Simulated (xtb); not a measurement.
# C2H3BFN (SMILES C#CB(N)F) at GFN0-xTB

What is the vertical singlet–triplet gap of C2H3BFN at GFN0-xTB? 

The calculation is run with xtb 6.7.1.

16 further runs of the same task are left out: 16 set aside as unsound or not needed.

## 1. Starting point

The species is C2H3BFN (8 atoms), meant as a singlet with charge 0. SMILES: `C#CB(N)F`. The shape is that of a GFN2-xTB optimisation.

Bond lengths: C1–C2 1.202 Å, C2–B3 1.525 Å, B3–N4 1.388 Å, B3–F5 1.340 Å, C1–H6 1.052 Å, N4–H7 1.006 Å, N4–H8 1.003 Å. Angles: C1–C2–B3 179.6°, C2–B3–N4 122.4°, C2–B3–F5 120.0°, N4–B3–F5 117.7°, C2–C1–H6 179.8°, B3–N4–H7 122.2°, B3–N4–H8 123.8°, H7–N4–H8 114.0°.

## 2. Energy and gradient at GFN0-xTB

File input.inp:

```
$chrg 0
$spin 0
$end
```

File start.xyz:

```xyz
8

C     -0.774930     1.705270     1.154030
C     -0.187720     0.908310     0.472140
B      0.565760    -0.094990    -0.394750
N      0.105460    -1.387380    -0.606570
F      1.715610     0.259730    -0.983210
H     -1.286410     2.405560     1.748840
H      0.605120    -2.046610    -1.178300
H     -0.742890    -1.749880    -0.212190
```

On the command line:

```
xtb start.xyz --grad --json --gfn0 -I input.inp -P 1 > run.log 2> xtb.err
```

Log:

```text
* xtb version 6.7.1
[...]
[WARNING] Please study the warnings concerning your input carefully
-1- prog_main_parseArguments: The use of '--gfn0' is discouraged, please use '--gfn 0' next time
########################################################################
[...]
          :  # basis functions                  26          :
[...]
          :  # electrons                        26          :
[...]
 Zeroth order Hamiltonian       ...        0 min,  0.000 sec ( 12.944%)
[...]
         ::                     SUMMARY                     ::
         :::::::::::::::::::::::::::::::::::::::::::::::::::::
         :: total energy             -14.064550119872 Eh    ::
         :: gradient norm              0.029607913974 Eh/a0 ::
         :: HOMO-LUMO gap              4.860304628177 eV    ::
         ::.................................................::
         :: H0 energy                -14.193035281447 Eh    ::
         :: repulsion energy           0.244393664369 Eh    ::
         :: electrostat energy        -0.082965790298 Eh    ::
         :: -> Gsolv                   0.000000000000 Eh    ::
         ::    -> Gsasa                0.000000000000 Eh    ::
         ::    -> Gshift               0.000000000000 Eh    ::
         :: dispersion energy         -0.001593552515 Eh    ::
         :: short-range corr.         -0.031349159980 Eh    ::
         :: add. restraining           0.000000000000 Eh    ::
         :: total charge               0.000000000000 e     ::
         :::::::::::::::::::::::::::::::::::::::::::::::::::::
[...]
        13        2.0000           -0.4388631             -11.9421 (HOMO)
        14                         -0.2602502              -7.0818 (LUMO)
[...]
     #   Z          covCN         q      C6AA      α(0)
     1   6 C        1.909    -0.254    39.373    10.122
     2   6 C        1.885     0.119    28.676     8.639
     3   5 B        2.466     0.279    31.876     9.620
     4   7 N        2.562    -1.009    51.165    10.708
     5   9 F        0.722    -0.184    11.128     3.843
     6   1 H        0.928     0.209     1.056     1.607
     7   1 H        0.860     0.430     0.429     1.026
     8   1 H        0.861     0.410     0.461     1.064
[...]
     #   Z sym  total        # sym  WBO       # sym  WBO       # sym  WBO
 ---------------------------------------------------------------------------
     1   6 C    3.967 --     2 C    2.914     6 H    0.965
     2   6 C    3.852 --     1 C    2.914     3 B    0.909
     3   5 B    3.070 --     4 N    1.178     5 F    0.921     2 C    0.909
     4   7 N    3.166 --     3 B    1.178     8 H    0.962     7 H    0.960
     5   9 F    0.991 --     3 B    0.921
     6   1 H    0.986 --     1 C    0.965
     7   1 H    0.973 --     4 N    0.960
     8   1 H    0.970 --     4 N    0.962
 ---------------------------------------------------------------------------
[...]
          | TOTAL ENERGY              -14.064550119872 Eh   |
          | GRADIENT NORM               0.029607913974 Eh/α |
          | HOMO-LUMO GAP               4.860304628177 eV   |
           -------------------------------------------------
[...]
```

Standard error:

```text
normal termination of xtb
```

Run time: 0.034 s. Hardware: 1 thread of Intel Xeon Platinum 8259CL at 2.50GHz (Skylake/Cascade Lake), shared host.

## 3. The triplet at the same level

Changes to start.xyz since step 2:

```diff
@@ -1,3 +1,3 @@
 8
-
+start
 C     -0.774930     1.705270     1.154030
```

On the command line:

```
xtb start.xyz --chrg 0 --uhf 2 --grad --gfn 0 -P 1 | tee run.log
```

Log (excerpt; [...] marks lines left out):

```text
* xtb version 6.7.1
[...]
          :  # basis functions                  26          :
[...]
          :  # electrons                        26          :
[...]
 Zeroth order Hamiltonian       ...        0 min,  0.000 sec ( 13.539%)
[...]
         ::                     SUMMARY                     ::
         :::::::::::::::::::::::::::::::::::::::::::::::::::::
         :: total energy             -13.886950896336 Eh    ::
         :: gradient norm              0.204935916823 Eh/a0 ::
         :: HOMO-LUMO gap              1.114312108509 eV    ::
         ::.................................................::
         :: H0 energy                -14.015436057912 Eh    ::
         :: repulsion energy           0.244393664369 Eh    ::
         :: electrostat energy        -0.082965790298 Eh    ::
         :: -> Gsolv                   0.000000000000 Eh    ::
         ::    -> Gsasa                0.000000000000 Eh    ::
         ::    -> Gshift               0.000000000000 Eh    ::
         :: dispersion energy         -0.001593552515 Eh    ::
         :: short-range corr.         -0.031349159980 Eh    ::
         :: add. restraining           0.000000000000 Eh    ::
         :: total charge               0.000000000000 e     ::
         :::::::::::::::::::::::::::::::::::::::::::::::::::::
[...]
        14        1.0000           -0.2602502              -7.0818 (HOMO)
        15                         -0.2193000              -5.9675 (LUMO)
[...]
          | TOTAL ENERGY              -13.886950896336 Eh   |
          | GRADIENT NORM               0.204935916823 Eh/α |
          | HOMO-LUMO GAP               1.114312108509 eV   |
           -------------------------------------------------
[...]
```

Standard error:

```text
normal termination of xtb
```

It took 0.034 s on 1 thread of Intel Xeon Platinum 8259CL at 2.50GHz (Skylake/Cascade Lake), shared host.

## 4. Summary of results

Level: GFN0-xTB.

```
                                        quantity         value
                           singlet: total energy  -14.06455 Eh
                          singlet: dipole moment        2.65 D
                            singlet: HOMO energy     -11.94 eV
                            singlet: LUMO energy      -7.08 eV
                          singlet: HOMO–LUMO gap       4.86 eV
                      singlet: dispersion energy  -4.18 kJ/mol
               singlet: largest force on an atom    1.004 eV/Å
         singlet: mean polarisability (D4 model)    46.6 bohr³
                           triplet: total energy  -13.88695 Eh
                          triplet: dipole moment        8.69 D
            triplet: HOMO energy (partly filled)      -7.08 eV
                            triplet: LUMO energy      -5.97 eV
                      triplet: dispersion energy  -4.18 kJ/mol
               triplet: largest force on an atom    7.977 eV/Å
         triplet: mean polarisability (D4 model)    46.6 bohr³
vertical energy of the triplet above the singlet      4.833 eV
```

The method runs without spin polarisation, so open shells lack the exchange term that lowers high spin: such gaps come out too high and can have the wrong sign. The largest force (singlet) is 1.00 eV/Å: the shape isn't a stationary point for this species at this level. At this shape the triplet lies 4.83 eV (466 kJ/mol) above the singlet.
